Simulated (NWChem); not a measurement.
System: C3H5F; SMILES C1C(C1)F

All runs: NWChem. Geometry: optimised at PBE-D3(BJ)/def2-SVP. Field at 589 nm.

For level B3LYP/def2-SVPD:

- isotropic polarisability (bohr³): 37.7
- anisotropy (bohr³): 3.4

Q: What are these values for level B3LYP/def2-SVP?

A: 
| Property | Result |
|---|---|
| isotropic polarisability (bohr³) | 31.8 |
| anisotropy (bohr³) | 1.7 |
